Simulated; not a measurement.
Run this with the program through its Python package and show what comes out.

`bde_c2h6alns.py`
```python
"""X-H bond energies of C2H6AlNS without relaxation."""

import dft as az
from ase import Atoms


def energy_of(molecule, charge=0, unpaired=0):
    calc = (
        molecule.calculation()
        .basis(gaussian="def2-SVPD")
        .functional("b3lyp")
    )
    if charge:
        calc = calc.charge(charge)
    if unpaired:
        calc = calc.spin("collinear", total=unpaired)
    return calc.run(threads=1, pin="off").report["free_energy_ev"]

def without(molecule, index):
    rest = az.Crystal.molecule()
    for i, site in enumerate(molecule.cartesian_sites):
        if i != index:
            rest = rest.atom(site.symbol, site.position_ang)
    return rest

atoms = Atoms(["C", "C", "N", "S", "Al", "H", "H", "H", "H", "H", "H"], positions=[
    [-1.1379, -0.9126, 0.4188],
    [-0.149, 0.125, 0.826],
    [0.7486, -0.2016, 1.639],
    [-0.1293, 1.8185, 0.1961],
    [1.0905, 1.3151, -1.6228],
    [-0.6988, -1.7117, -0.0995],
    [-1.8809, -0.4002, -0.293],
    [-1.7008, -1.2134, 1.2919],
    [0.8455, -1.1396, 2.0823],
    [2.6796, 1.4467, -1.4812],
    [0.3979, 0.8166, -2.937],
])
c2h6alns = az.Crystal.molecule_from_ase(atoms)

whole = energy_of(c2h6alns, 0)
hydrogen = energy_of(az.Crystal.molecule().atom("H", (0, 0, 0)), 0, 1)
print(f"E(molecule) = {whole:.5f} eV, E(H) = {hydrogen:.5f} eV")
for index in [7, 8, 10]:
    radical = energy_of(without(c2h6alns, index), 0, 1)
    print(f"H{index}: homolysis {96.485332 * (radical + hydrogen - whole):.1f} kJ/mol")
```

```console
$ python bde_c2h6alns.py
E(molecule) = -21086.92161 eV, E(H) = -13.63995 eV
H7: homolysis 462.7 kJ/mol
H8: homolysis 370.5 kJ/mol
H10: homolysis 351.5 kJ/mol
```

Reading the output:
- Total energies depend on the basis set; only differences at equal settings carry meaning.
- The geometry is a force-field or estimated start, not a minimum of this method, and the basis set is short of its limit. All parts are taken at fixed geometry, without zero-point energy.
- b3lyp holds the VWN-RPA fit, as in Gaussian; the form of ORCA and Turbomole is b3lyp5.
- Run time: 56 s on 1 thread of Arm Neoverse V1, with other jobs on the host, peak memory 0.54 GiB.
